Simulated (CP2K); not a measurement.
**GaClOF (SMILES [O][Ga]([F])[Cl]): GFN2-xTB**

What is the energy change on altering one bond length of GaClOF at GFN2-xTB? 

The results are computed with CP2K 2026.2.

5 further runs of the same task are left out: 3 that didn't finish, 2 set aside as unsound or not needed.

## (1) The molecule

GaClOF: 4 atoms, total charge 0, spin state doublet. As SMILES, `[O][Ga]([F])[Cl]`. Geometry: a GFN2-xTB relaxation, a rough one for these elements and not checked as a minimum.

Bond lengths: O1–Ga2 1.682 Å, Ga2–F3 1.737 Å, Ga2–Cl4 2.121 Å. Angles: O1–Ga2–F3 133.2°, O1–Ga2–Cl4 104.1°, F3–Ga2–Cl4 122.7°.

## (2) Energy and forces at GFN2-xTB

File molecule.xyz:

```xyz
4

O      0.859630     0.891300     1.163370
Ga     0.118270    -0.144420     0.065150
F      0.339450    -1.823470    -0.321670
Cl    -1.317360     1.076600    -0.906850
```

File qs.inp:

```
&GLOBAL
 PROJECT_NAME qs
 RUN_TYPE ENERGY_FORCE
 PRINT_LEVEL MEDIUM
&END

&FORCE_EVAL
 METHOD QUICKSTEP
 &DFT
  MULTIPLICITY 2
  UNRESTRICTED_KOHN_SHAM T
  &QS
   METHOD XTB
   EPS_DEFAULT 1.0E-10
   &XTB
    GFN_TYPE TBLITE
    &TBLITE
     METHOD GFN2
    &END
    CHECK_ATOMIC_CHARGES F
   &END
  &END
  ! isolated system
  &POISSON
   PERIODIC NONE
   POISSON_SOLVER ANALYTIC
  &END
  ! self-consistent field
  &SCF
   SCF_GUESS ATOMIC
   EPS_SCF 1.0E-06
   MAX_SCF 150
   ADDED_MOS 2
   &DIAGONALIZATION
    ALGORITHM STANDARD
   &END
   &MIXING
    METHOD DIRECT_P_MIXING
    ALPHA 0.4
   &END
   &SMEAR ON
    METHOD FERMI_DIRAC
    ELECTRONIC_TEMPERATURE [K] 300
   &END
  &END
  &PRINT
   &MOMENTS
    PERIODIC F
    REFERENCE COM
    MAX_MOMENT 1
   &END
   &MO ON
    ENERGIES T
    OCCUPATION_NUMBERS T
    NDIGITS 6
    &EACH
     QS_SCF 0
    &END
    ADD_LAST NUMERIC
   &END
   &HIRSHFELD OFF
   &END
  &END
 &END
 ! atoms, cell and kinds
 &SUBSYS
  ! box in angstrom
  &CELL
   ABC 10.2 10.9 10.1
   PERIODIC NONE
  &END
  &TOPOLOGY
   COORD_FILE_NAME molecule.xyz
   COORD_FILE_FORMAT XYZ
   &CENTER_COORDINATES
   &END
  &END
 &END
 &PRINT
  &FORCES ON
  &END
 &END
&END
```

Run with:

```console
$ OMP_NUM_THREADS=1 cp2k.psmp -i qs.inp > qs.out 2>&1
```

Output:

```text
CP2K| version string:                                       CP2K version 2026.2
[...]
 GLOBAL| Method name                                                        CP2K
[...]
 GLOBAL| Run type                                                   ENERGY_FORCE
[...]
                             - Atoms:                                          4
[...]
                             - Spherical basis functions:                     26
[...]
 Number of electrons:                                                         12
[...]
  *** SCF run converged in    26 steps ***
[...]
  Fermi energy:                                                -0.49452145773297
[...]
 TB_DIPOLE| Moment [Debye]         -2.09336316       1.44981178      -1.53321597
 TB_DIPOLE| Derivative [a.u.]       0.00000000       0.00000000       0.00000000
[...]
 ENERGY| Total FORCE_EVAL ( QS ) energy [hartree]            -14.578584290338799
 FORCES| Atomic forces [hartree/bohr]
 FORCES|   Atom     x               y               z               |f|
 FORCES|      1  1.79143922E-03  1.80020466E-03  2.41965514E-03   3.50780876E-03
 FORCES|      2 -3.74240891E-03 -4.03291314E-04 -3.86698479E-03   5.39646548E-03
 FORCES|      3  4.10674622E-04 -1.77107452E-04  3.59343959E-04   5.73714891E-04
 FORCES|      4  1.54029507E-03 -1.21980590E-03  1.08798570E-03   2.24591812E-03
 FORCES| Sum     2.92734587E-17 -5.42101086E-18 -1.88651178E-17
 FORCES| Total atomic force                                       3.52450764E-17
[...]
```

It took 0.3 s on 1 thread of Arm Neoverse V1, shared host.

## (3) The distorted shape

File molecule.xyz:

```xyz
4

O      1.146788     0.647069     1.357792
Ga     0.405428    -0.388651     0.259572
F      0.626608    -2.067701    -0.127248
Cl    -1.317360     1.076600    -0.906850
```

File gas.inp:

```
&GLOBAL
  PROJECT_NAME gas
  RUN_TYPE ENERGY_FORCE
  PRINT_LEVEL MEDIUM
&END GLOBAL

&FORCE_EVAL
  METHOD QUICKSTEP
  &DFT
    CHARGE 0
    MULTIPLICITY 2
    UKS T
    &QS
      METHOD XTB
      EPS_DEFAULT 1.0E-10
      &XTB
        GFN_TYPE TBLITE
        &TBLITE
          METHOD GFN2
        &END TBLITE
        CHECK_ATOMIC_CHARGES F
      &END XTB
    &END QS
    ! isolated system
    &POISSON
      PERIODIC NONE
      POISSON_SOLVER ANALYTIC
    &END POISSON
    &SCF
      SCF_GUESS ATOMIC
      EPS_SCF 1.0E-06
      MAX_SCF 150
      ADDED_MOS 2
      &DIAGONALIZATION
        ALGORITHM STANDARD
      &END DIAGONALIZATION
      &MIXING
        METHOD DIRECT_P_MIXING
        ALPHA 0.4
      &END MIXING
      &SMEAR ON
        METHOD FERMI_DIRAC
        ELECTRONIC_TEMPERATURE [K] 300
      &END SMEAR
    &END SCF
    ! extra output
    &PRINT
      &MOMENTS
        PERIODIC F
        REFERENCE COM
        MAX_MOMENT 1
      &END MOMENTS
      &MO ON
        ENERGIES T
        OCCUPATION_NUMBERS T
        NDIGITS 6
        &EACH
          QS_SCF 0
        &END EACH
        ADD_LAST NUMERIC
      &END MO
      &HIRSHFELD OFF
      &END HIRSHFELD
    &END PRINT
  &END DFT
  &SUBSYS
    &CELL
      ABC [angstrom] 10.5 11.1 10.3
      PERIODIC NONE
    &END CELL
    &TOPOLOGY
      COORD_FILE_NAME molecule.xyz
      COORD_FILE_FORMAT XYZ
      &CENTER_COORDINATES
      &END CENTER_COORDINATES
    &END TOPOLOGY
  &END SUBSYS
  ! extra output
  &PRINT
    &FORCES ON
    &END FORCES
  &END PRINT
&END FORCE_EVAL
```

Run with:

```console
$ OMP_NUM_THREADS=1 cp2k.psmp gas.inp > gas.out
```

Output:

```text
CP2K| version string:                                       CP2K version 2026.2
[...]
 GLOBAL| Method name                                                        CP2K
[...]
 GLOBAL| Run type                                                   ENERGY_FORCE
[...]
                             - Atoms:                                          4
[...]
                             - Spherical basis functions:                     26
[...]
 Number of electrons:                                                         12
[...]
  *** SCF run converged in    31 steps ***
[...]
  Fermi energy:                                                -0.48978001457051
[...]
 TB_DIPOLE| Moment [Debye]         -1.94534276       1.13311289      -1.50124534
 TB_DIPOLE| Derivative [a.u.]       0.00000000       0.00000000       0.00000000
[...]
 ENERGY| Total FORCE_EVAL ( QS ) energy [hartree]            -14.560152885681637
 FORCES| Atomic forces [hartree/bohr]
 FORCES|   Atom     x               y               z               |f|
 FORCES|      1 -3.53871750E-03 -2.77549725E-04 -3.55406433E-03   5.02303979E-03
 FORCES|      2 -1.61152994E-02  1.84678289E-02 -9.24890983E-03   2.61974409E-02
 FORCES|      3 -1.97028841E-03  1.00771540E-04 -1.88046178E-03   2.72549588E-03
 FORCES|      4  2.16243053E-02 -1.82910507E-02  1.46834359E-02   3.19026082E-02
 FORCES| Sum    -3.46944695E-18 -2.77555756E-17 -2.77555756E-17
 FORCES| Total atomic force                                       3.94053425E-17
[...]
```

Wall time 0.3 s (1 thread of Arm Neoverse V1, shared host).

## (4) Outcome

At GFN2-xTB:

```
                                                           quantity         value
                                          first shape: total energy  -14.57858 Eh
             first shape: dipole moment (from atomic charges alone)        2.97 D
                    first shape: HOMO energy (highest over α and β)     -13.70 eV
                     first shape: LUMO energy (lowest over α and β)     -13.22 eV
                              first shape: largest force on an atom    0.277 eV/Å
                                      distorted shape: total energy  -14.56015 Eh
         distorted shape: dipole moment (from atomic charges alone)        2.71 D
                distorted shape: HOMO energy (highest over α and β)     -13.44 eV
                 distorted shape: LUMO energy (lowest over α and β)     -13.22 eV
                          distorted shape: largest force on an atom    1.640 eV/Å
energy change with the Ga2–Cl4 bond stretched from 2.121 to 2.545 Å      0.502 eV
```

With the Ga2–Cl4 bond stretched from 2.121 to 2.545 Å the energy rises by 0.50 eV (48.4 kJ/mol). The largest force (first shape) is 0.28 eV/Å: the shape isn't a stationary point for this species at this level. The dipole (first shape) comes from point charges on the atoms alone, without atomic dipoles, so it is partial. The dipole (distorted shape) comes from point charges on the atoms alone, without atomic dipoles, so it is partial.
